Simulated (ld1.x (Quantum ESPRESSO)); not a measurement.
# Oxygen: generating and testing an RRKJ potential

Aim: build the potential from the settings below, then test how well it stands in for the atom: other configurations, scattering, ghost states and the plane-wave cutoff that it needs.

Program: ld1.x (Quantum ESPRESSO) 7.5. Reference atom: PBE, scalar-relativistic, spherical and spin-unpolarised. All values are calculated.

**1. Starting point**

Typed settings, in words:

| Property | Result |
| --- | --- |
| element | oxygen (O, Z = 8) |
| type | norm-conserving RRKJ (Kleinman–Bylander form) |
| frozen core | [He] |
| valence charge | 6 |
| reference configuration | 2s2 2p4 |
| partial waves | 2s (bound): rc 0.75 bohr; 3d channel at -0.15 Ry: rc 1.30 bohr; 2p (bound): rc 1.60 bohr |
| local potential | the p channel |
| core correction | not asked for |

The outer shells as boxes (Hund's rule for the drawing; the calculation is spin-unpolarised):

```
[He] core
2s [↑↓]
2p [↑↓][↑ ][↑ ]
```

An earlier all-electron run gives the scale for the radii.

All-electron outer shells of the reference configuration (PBE, scalar-relativistic, ld1.x):

```json
{"shell": "1s", "level (eV)": "-514.70", "outermost node (bohr)": "–", "outermost maximum (bohr)": "0.13"}
{"shell": "2s", "level (eV)": "-23.96", "outermost node (bohr)": "0.28", "outermost maximum (bohr)": "0.87"}
{"shell": "2p", "level (eV)": "-9.03", "outermost node (bohr)": "–", "outermost maximum (bohr)": "0.82"}
```

**2. The generation run**

The input, O.in:

```
 &input
   title='O', zed=8., rel=1, dft='PBE', iswitch=3,
   config='[He] 2s2 2p4 3d-2',
   nld=3, rlderiv=1.75, eminld=-4.0, emaxld=5.0, deld=0.02
 /
 &inputp
   pseudotype=2, tm=.false., rho0=0.01, lloc=1,
   nlcc=.false.,
   file_pseudopw='O.UPF', file_wfcaegen='ae.wfc', file_wfcncgen='nc.wfc', file_beta='beta', file_chi='chi'
 /
3
2S  1  0   2.00   0.00  0.75  0.75  0.0
3D  3  2  -2.00  -0.15  1.30  1.30  0.0
2P  2  1   4.00   0.00  1.60  1.60  0.0
 &test
   configts(1)='2s2 2p4'
 /
```

Run with:

```console
$ ld1.x < O.in > O.out
```

Output in O.out (without the banner and most projector matrices):

```text
     Program LD1 v.7.5
     --------------------------- All-electron run ----------------------------

     O
     scalar relativistic calculation

     atomic number is  8.00
     dft =PBE   lsd =0 sic =0 latt =0  beta=0.20 tr2=1.0E-14
     Exchange-correlation= PBE
                           (   1   4   3   4   0   0   0)
     mesh =1095 r(mesh) =  99.04343 a.u. xmin = -7.00 dx = 0.01250
     1 Ry =  13.60569312 eV, c = 137.03599908

     n l     nl                  e(Ry)          e(Ha)          e(eV)
     1 0     1S 1( 2.00)       -37.8295       -18.9148      -514.6969
     2 0     2S 1( 2.00)        -1.7611        -0.8806       -23.9616
     2 1     2P 1( 4.00)        -0.6637        -0.3319        -9.0308

     final scf error:  9.7E-15 reached in  23 iterations

     Etot =    -150.004152 Ry,     -75.002076 Ha,   -2040.910458 eV

     Ekin =     149.791567 Ry,      74.895784 Ha,    2038.018097 eV
     Encl =    -356.113718 Ry,    -178.056859 Ha,   -4845.173959 eV
     Eh   =      72.868749 Ry,      36.434374 Ha,     991.429835 eV
     Exc  =     -16.550750 Ry,      -8.275375 Ha,    -225.184431 eV

     normalization and overlap integrals

     s(1S/1S) =  1.000000  <r> =   0.1995  <r2> =    0.0538  r(max) =   0.1298
     s(2S/2S) =  1.000000  <r> =   1.1394  <r2> =    1.5805  r(max) =   0.8677
     s(2P/2P) =  1.000000  <r> =   1.2657  <r2> =    2.1375  r(max) =   0.8151

     ------------------------ End of All-electron run ------------------------

     --------------------- Generating NC pseudopotential ---------------------

      Generating local pot.: lloc=1, matching radius rcloc =   1.6000

      Wfc   2S  rcut= 0.756  Estimated cut-off energy=       75.16 Ry
      Using 4 Bessel functions for this wfc, rho(0) = 0.010
      This function has    0 nodes for 0 < r <    0.756

      Wfc   3D  rcut= 1.311  Estimated cut-off energy=      128.34 Ry
      This function has    0 nodes for 0 < r <    1.311

     ------------------- End of pseudopotential generation -------------------

     [... the all-electron block is printed once more ...]


     Computing logarithmic derivative in   1.75827
     Computing logarithmic derivative in   1.75827
     Computing the partial wave expansion
     R is outside the sphere for l=    0 j= 0.00
       no projector for channel:   1
     R is outside the sphere for l=    2 j= 0.00

     ---------------------- Testing the pseudopotential ----------------------

     O
     scalar relativistic calculation

     atomic number is  8.00   valence charge is  6.00
     dft =PBE   lsd =0 sic =0 latt =0  beta=0.20 tr2=1.0E-14
     mesh =1095 r(mesh) =  99.04343 xmin = -7.00 dx = 0.01250

     n l     nl             e AE (Ry)        e PS (Ry)    De AE-PS (Ry)
     1 0     2S   1( 2.00)       -1.76114       -1.76114        0.00000
     2 1     2P   1( 4.00)       -0.66375       -0.66375        0.00000

     eps = 7.5E-15  iter = 39

     Etot =    -150.004152 Ry,     -75.002076 Ha,   -2040.910458 eV
     Etotps =   -31.244232 Ry,     -15.622116 Ha,    -425.099430 eV

     Ekin =      20.814204 Ry,      10.407102 Ha,     283.191674 eV
     Encl =     -75.983101 Ry,     -37.991550 Ha,   -1033.802754 eV
     Ehrt =      26.965430 Ry,      13.482715 Ha,     366.883360 eV
     Ecxc =      -6.471715 Ry,      -3.235857 Ha,     -88.052167 eV
     Epseu=       3.430950 Ry,       1.715475 Ha,      46.680458 eV

     ---------------------- End of pseudopotential test ----------------------
```

It took 1.6 s on 1 thread of Neoverse-V1, shared host. (Generation and the later configuration tests together.)

Partial waves on a coarse radial grid (AE all-electron, PS pseudo):

```tsv
r (bohr)	2s AE	2s PS	2p AE	2p PS
0.080	-0.4080	0.0261	0.0712	0.0254
0.160	-0.3496	0.0842	0.2133	0.0985
0.240	-0.1200	0.1891	0.3661	0.2104
0.320	0.1465	0.3322	0.5038	0.3474
0.400	0.3913	0.4903	0.6173	0.4932
0.480	0.5927	0.6390	0.7054	0.6313
0.560	0.7458	0.7630	0.7697	0.7478
0.640	0.8529	0.8567	0.8124	0.8336
0.720	0.9201	0.9202	0.8366	0.8859
0.800	0.9544	0.9544	0.8457	0.9067
0.880	0.9629	0.9629	0.8430	0.9022
0.960	0.9518	0.9518	0.8311	0.8800
1.040	0.9262	0.9262	0.8124	0.8474
1.120	0.8904	0.8904	0.7886	0.8103
1.200	0.8479	0.8479	0.7614	0.7728
1.280	0.8012	0.8012	0.7319	0.7366
1.360	0.7523	0.7523	0.7010	0.7024
1.440	0.7028	0.7028	0.6694	0.6696
1.520	0.6536	0.6536	0.6376	0.6377
1.600	0.6057	0.6057	0.6062	0.6062
1.680	0.5596	0.5596	0.5752	0.5752
1.760	0.5156	0.5156	0.5451	0.5451
1.840	0.4740	0.4740	0.5159	0.5159
1.920	0.4349	0.4349	0.4878	0.4878
2.000	0.3983	0.3983	0.4608	0.4608
2.080	0.3643	0.3643	0.4349	0.4349
```

**3. Transferability test**

The input, O.test.in:

```
 &input
   title='O', zed=8., rel=1, dft='PBE', iswitch=2,
   config='[He] 2s2 2p4 3d-2'
 /
 &test
   file_pseudo='O.UPF', nconf=8,
   configts(1)='2s2 2p4',
   configts(2)='2s2 2p3',
   configts(3)='2s2 2p2',
   configts(4)='2s2 2p1',
   configts(5)='2s1 2p4',
   configts(6)='2s2 2p4.3',
   configts(7)='2s1 2p5',
   configts(8)='2s0 2p6'
 /
```

Run with:

```console
$ ld1.x < O.test.in > O.test.out
```

O.test.out, the pseudopotential blocks, each with the warnings that came before it:

```text
     ---------------------- Testing the pseudopotential ----------------------

     O
     scalar relativistic calculation

     atomic number is  8.00   valence charge is  6.00
     dft =PBE   lsd =0 sic =0 latt =0  beta=0.20 tr2=1.0E-14
     mesh =1095 r(mesh) =  99.04343 xmin = -7.00 dx = 0.01250

     n l     nl             e AE (Ry)        e PS (Ry)    De AE-PS (Ry)
     1 0     2S   1( 2.00)       -1.76114       -1.76114        0.00000
     2 1     2P   1( 4.00)       -0.66375       -0.66375        0.00000

     eps = 8.9E-15  iter = 48

     Etot =    -150.004152 Ry,     -75.002076 Ha,   -2040.910457 eV
     Etotps =   -31.244232 Ry,     -15.622116 Ha,    -425.099430 eV

     Ekin =      20.814204 Ry,      10.407102 Ha,     283.191674 eV
     Encl =     -75.983101 Ry,     -37.991550 Ha,   -1033.802754 eV
     Ehrt =      26.965430 Ry,      13.482715 Ha,     366.883360 eV
     Ecxc =      -6.471715 Ry,      -3.235857 Ha,     -88.052167 eV
     Epseu=       3.430950 Ry,       1.715475 Ha,      46.680458 eV

     ---------------------- End of pseudopotential test ----------------------

     ---------------------- Testing the pseudopotential ----------------------

     O
     scalar relativistic calculation

     atomic number is  8.00   valence charge is  6.00
     dft =PBE   lsd =0 sic =0 latt =0  beta=0.20 tr2=1.0E-14
     mesh =1095 r(mesh) =  99.04343 xmin = -7.00 dx = 0.01250

     n l     nl             e AE (Ry)        e PS (Ry)    De AE-PS (Ry)
     1 0     2S   1( 2.00)       -2.91523       -2.92108        0.00586  !
     2 1     2P   1( 3.00)       -1.79705       -1.79611       -0.00093

     eps = 7.2E-15  iter = 41

     Etot =    -148.796508 Ry,     -74.398254 Ha,   -2024.479622 eV
     Etotps =   -30.036221 Ry,     -15.018110 Ha,    -408.663601 eV
     dEtot_ae =       1.207644 Ry
     dEtot_ps =       1.208011 Ry,   Delta E=      -0.000367 Ry

     Ekin =      18.891111 Ry,       9.445555 Ha,     257.026657 eV
     Encl =     -67.555571 Ry,     -33.777785 Ha,    -919.140366 eV
     Ehrt =      20.428729 Ry,      10.214365 Ha,     277.947018 eV
     Ecxc =      -5.560307 Ry,      -2.780154 Ha,     -75.651831 eV
     Epseu=       3.759817 Ry,       1.879909 Ha,      51.154922 eV

     ---------------------- End of pseudopotential test ----------------------

     ---------------------- Testing the pseudopotential ----------------------

     O
     scalar relativistic calculation

     atomic number is  8.00   valence charge is  6.00
     dft =PBE   lsd =0 sic =0 latt =0  beta=0.20 tr2=1.0E-14
     mesh =1095 r(mesh) =  99.04343 xmin = -7.00 dx = 0.01250

     n l     nl             e AE (Ry)        e PS (Ry)    De AE-PS (Ry)
     1 0     2S   1( 2.00)       -4.28836       -4.29146        0.00309
     2 1     2P   1( 2.00)       -3.17823       -3.15705       -0.02118  !

     eps = 8.9E-15  iter = 44

     Etot =    -146.327963 Ry,     -73.163981 Ha,   -1990.893355 eV
     Etotps =   -27.576146 Ry,     -13.788073 Ha,    -375.192579 eV
     dEtot_ae =       3.676189 Ry
     dEtot_ps =       3.668086 Ry,   Delta E=       0.008103 Ry

     Ekin =      15.623311 Ry,       7.811656 Ha,     212.565981 eV
     Encl =     -56.907704 Ry,     -28.453852 Ha,    -774.268760 eV
     Ehrt =      13.969649 Ry,       6.984825 Ha,     190.066759 eV
     Ecxc =      -4.450503 Ry,      -2.225252 Ha,     -60.552181 eV
     Epseu=       4.189101 Ry,       2.094551 Ha,      56.995623 eV

     ---------------------- End of pseudopotential test ----------------------

     ---------------------- Testing the pseudopotential ----------------------

     O
     scalar relativistic calculation

     atomic number is  8.00   valence charge is  6.00
     dft =PBE   lsd =0 sic =0 latt =0  beta=0.20 tr2=1.0E-14
     mesh =1095 r(mesh) =  99.04343 xmin = -7.00 dx = 0.01250

     n l     nl             e AE (Ry)        e PS (Ry)    De AE-PS (Ry)
     1 0     2S   1( 2.00)       -5.84242       -5.81881       -0.02361  !
     2 1     2P   1( 1.00)       -4.77428       -4.69144       -0.08285  !

     eps = 2.2E-15  iter = 21

     Etot =    -142.368669 Ry,     -71.184335 Ha,   -1937.024424 eV
     Etotps =   -23.664322 Ry,     -11.832161 Ha,    -321.969498 eV
     dEtot_ae =       7.635483 Ry
     dEtot_ps =       7.579910 Ry,   Delta E=       0.055572 Ry

     Ekin =      11.042101 Ry,       5.521050 Ha,     150.235436 eV
     Encl =     -44.424781 Ry,     -22.212390 Ha,    -604.429933 eV
     Ehrt =       8.264186 Ry,       4.132093 Ha,     112.439975 eV
     Ecxc =      -3.230535 Ry,      -1.615267 Ha,     -43.953664 eV
     Epseu=       4.684707 Ry,       2.342354 Ha,      63.738689 eV

     ---------------------- End of pseudopotential test ----------------------

     Warning: convergence not achieved
     ---------------------- Testing the pseudopotential ----------------------

     O
     scalar relativistic calculation

     atomic number is  8.00   valence charge is  6.00
     dft =PBE   lsd =0 sic =0 latt =0  beta=0.20 tr2=1.0E-14
     mesh =1095 r(mesh) =  99.04343 xmin = -7.00 dx = 0.01250

     n l     nl             e AE (Ry)        e PS (Ry)    De AE-PS (Ry)
     1 0     2S   1( 1.00)       -2.92540       -2.93942        0.01402  !
     2 1     2P   1( 4.00)       -1.80506       -1.81434        0.00928  !

     eps = 6.5E-14  iter =201

     Etot =    -147.677224 Ry,     -73.838612 Ha,   -2009.250990 eV
     Etotps =   -28.911191 Ry,     -14.455596 Ha,    -393.356797 eV
     dEtot_ae =       2.326928 Ry
     dEtot_ps =       2.333041 Ry,   Delta E=      -0.006113 Ry

     Ekin =      21.942303 Ry,      10.971152 Ha,     298.540243 eV
     Encl =     -67.533856 Ry,     -33.766928 Ha,    -918.844920 eV
     Ehrt =      20.328023 Ry,      10.164012 Ha,     276.576845 eV
     Ecxc =      -5.531512 Ry,      -2.765756 Ha,     -75.260052 eV
     Epseu=       1.883850 Ry,       0.941925 Ha,      25.631087 eV

     ---------------------- End of pseudopotential test ----------------------

     ---------------------- Testing the pseudopotential ----------------------

     O
     scalar relativistic calculation

     atomic number is  8.00   valence charge is  6.00
     dft =PBE   lsd =0 sic =0 latt =0  beta=0.20 tr2=1.0E-14
     mesh =1095 r(mesh) =  99.04343 xmin = -7.00 dx = 0.01250

     n l     nl             e AE (Ry)        e PS (Ry)    De AE-PS (Ry)
     1 0     2S   1( 2.00)       -1.46858       -1.46712       -0.00146
     2 1     2P   1( 4.30)       -0.38148       -0.38083       -0.00065

     eps = 7.3E-15  iter = 52

     Etot =    -150.160161 Ry,     -75.080080 Ha,   -2043.033064 eV
     Etotps =   -31.400153 Ry,     -15.700077 Ha,    -427.220848 eV
     dEtot_ae =      -0.156009 Ry
     dEtot_ps =      -0.155921 Ry,   Delta E=      -0.000087 Ry

     Ekin =      21.131062 Ry,      10.565531 Ha,     287.502747 eV
     Encl =     -77.994369 Ry,     -38.997185 Ha,   -1061.167453 eV
     Ehrt =      28.792924 Ry,      14.396462 Ha,     391.747682 eV
     Ecxc =      -6.689618 Ry,      -3.344809 Ha,     -91.016886 eV
     Epseu=       3.359848 Ry,       1.679924 Ha,      45.713063 eV

     ---------------------- End of pseudopotential test ----------------------

     Warning: convergence not achieved
     ---------------------- Testing the pseudopotential ----------------------

     O
     scalar relativistic calculation

     atomic number is  8.00   valence charge is  6.00
     dft =PBE   lsd =0 sic =0 latt =0  beta=0.20 tr2=1.0E-14
     mesh =1095 r(mesh) =  99.04343 xmin = -7.00 dx = 0.01250

     n l     nl             e AE (Ry)        e PS (Ry)    De AE-PS (Ry)
     1 0     2S   1( 1.00)       -1.79485       -1.79703        0.00218
     2 1     2P   1( 5.00)       -0.69467       -0.69773        0.00306

     eps = 2.9E-13  iter =201

     Etot =    -148.905333 Ry,     -74.452667 Ha,   -2025.960272 eV
     Etotps =   -30.145853 Ry,     -15.072927 Ha,    -410.155227 eV
     dEtot_ae =       1.098818 Ry
     dEtot_ps =       1.098379 Ry,   Delta E=       0.000440 Ry

     Ekin =      23.559240 Ry,      11.779620 Ha,     320.539794 eV
     Encl =     -75.755524 Ry,     -37.877762 Ha,   -1030.706419 eV
     Ehrt =      26.742717 Ry,      13.371359 Ha,     363.853203 eV
     Ecxc =      -6.419229 Ry,      -3.209614 Ha,     -87.338058 eV
     Epseu=       1.726943 Ry,       0.863471 Ha,      23.496253 eV

     ---------------------- End of pseudopotential test ----------------------

     ---------------------- Testing the pseudopotential ----------------------

     O
     scalar relativistic calculation

     atomic number is  8.00   valence charge is  6.00
     dft =PBE   lsd =0 sic =0 latt =0  beta=0.20 tr2=1.0E-14
     mesh =1095 r(mesh) =  99.04343 xmin = -7.00 dx = 0.01250

     n l     nl             e AE (Ry)        e PS (Ry)    De AE-PS (Ry)
     1 0     2S   1( 0.00)       -1.82640       -1.82998        0.00358
     2 1     2P   1( 6.00)       -0.72363       -0.72909        0.00545  !

     eps = 2.8E-15  iter = 14

     Etot =    -147.803835 Ry,     -73.901918 Ha,   -2010.973626 eV
     Etotps =   -29.045730 Ry,     -14.522865 Ha,    -395.187290 eV
     dEtot_ae =       2.200316 Ry
     dEtot_ps =       2.198502 Ry,   Delta E=       0.001815 Ry

     Ekin =      26.345370 Ry,      13.172685 Ha,     358.447026 eV
     Encl =     -75.558748 Ry,     -37.779374 Ha,   -1028.029140 eV
     Ehrt =      26.539420 Ry,      13.269710 Ha,     361.087202 eV
     Ecxc =      -6.371772 Ry,      -3.185886 Ha,     -86.692377 eV

     ---------------------- End of pseudopotential test ----------------------
```

The tests as a table, with energies relative to 2s2 2p4. A star marks tests that logged a warning.

```csv
valence configuration,charge,ΔE all-electron (eV),error AE − PS (meV)
2s2 2p3,+1,16.431,-5.0
2s2 2p2,+2,50.017,+110
2s2 2p1,+3,103.886,+756
2s1 2p4 *,+1,31.659,-83
2s2 2p4.3,-0.3,-2.123,-1.2
2s1 2p5 *,0,14.950,+6.0
2s0 2p6,0,29.937,+25
```

**4. Scattering by logarithmic derivatives**

Taken from the files of the generation run. The phase is arctan(r·u′/u) with u = r·R, unwrapped, with energies in Ry. A pole is an energy at which the radial function vanishes at the test radius. The pseudo phase is shifted by a multiple of π to meet the all-electron one at the reference energy. Levels narrower than the energy grid can be missing from the poles. The last column is the largest difference on the grid between −1 and +1 Ry.

```tsv
channel	radius (bohr)	reference (Ry)	poles AE	poles PS	window around the reference with phases within 0.05 rad (Ry)	largest difference near zero (rad)
s	1.76	-1.76	-0.85	-0.83	below 2.6	0.013
p	1.76	-0.66	0.25	0.29	below 2.2	0.015
d	1.76	-0.15	none	none	the whole range	0.000
```

Phases (rad) along the scan:

```tsv
E (Ry)	p AE	p PS	s AE	s PS
-4.00	1.262	1.265	1.181	1.185
-3.52	1.234	1.238	1.110	1.115
-3.04	1.196	1.201	0.976	0.982
-2.56	1.141	1.147	0.635	0.644
-2.08	1.047	1.055	-0.421	-0.417
-1.60	0.854	0.864	-1.240	-1.240
-1.12	0.273	0.284	-1.496	-1.494
-0.64	-0.917	-0.917	-1.614	-1.609
-0.16	-1.408	-1.403	-1.687	-1.680
0.32	-1.589	-1.579	-1.743	-1.734
0.80	-1.690	-1.675	-1.794	-1.780
1.28	-1.766	-1.743	-1.845	-1.827
1.76	-1.836	-1.802	-1.903	-1.877
2.24	-1.911	-1.861	-1.974	-1.936
2.72	-2.006	-1.928	-2.068	-2.011
3.20	-2.139	-2.011	-2.206	-2.115
3.68	-2.351	-2.123	-2.423	-2.269
4.16	-2.713	-2.291	-2.777	-2.513
4.64	-3.261	-2.558	-3.277	-2.904
```

**5. Cutoff and ghost test in a Bessel basis**

A separate test, outside the generator: the pseudo-atom's Hamiltonian at the reference potential is diagonalised in spherical Bessel functions j_l(qr) that vanish at 20 bohr, with q² up to the cutoff.

All-electron valence levels (Ry): 2s -1.7611, 2p -0.6637. The lowest levels of each channel (Ry) by cutoff; the last column sums, over occupied levels, occupation times the distance from the level at 400 Ry. A positive value is a state of the box, at any cutoff.

```tsv
cutoff (Ry)	s #1	d #1	p #1	f #1	Σ f·Δε (mRy)
8	-1.4734	0.0530	-0.0486	0.0933	3036.2
21	-1.5068	0.0530	-0.3909	0.0933	1600.1
45	-1.6422	0.0530	-0.6568	0.0933	265.9
80	-1.7314	0.0530	-0.6635	0.0933	60.5
140	-1.7582	0.0530	-0.6637	0.0933	6.1
200	-1.7610	0.0530	-0.6637	0.0933	0.5
260	-1.7612	0.0530	-0.6637	0.0933	0.0
400	-1.7612	0.0530	-0.6637	0.0933	0.0
```

The sum stays within 10 mRy from 140 Ry and within 1 mRy from 200 Ry. The sum leaves out empty levels, which can need more. Ghost test: no level below the all-electron spectrum of its channel (s, d, p, f tested).

**6. Outcome**

| quantity | value |
| --- | --- |
| cutoffs for 10 and 1 mRy, occupied levels | 140 Ry and 200 Ry |
| bound ghosts | none found |
| largest test error (AE − PS) | +756 meV, for 2s2 2p1 |
| largest phase difference near zero energy, channels read | 0.015 rad |

**Reading.** The worst unpolarised test, 2s2 2p1, is off by 756 meV on 103.9 eV; by total energies transferability rates as poor. That test lies far up in energy; among those under 40 eV, nearer to bonding, the largest error is 83 meV. It counts as very hard, with 140 Ry needed at the looser tolerance. The slowest level is 2s: taken alone it needs 180 Ry to come within 1 mRy, against 60 Ry for 2p. No bound ghost shows below the valence levels. Near zero energy the phases of the channels with partial waves agree within 0.015 rad.
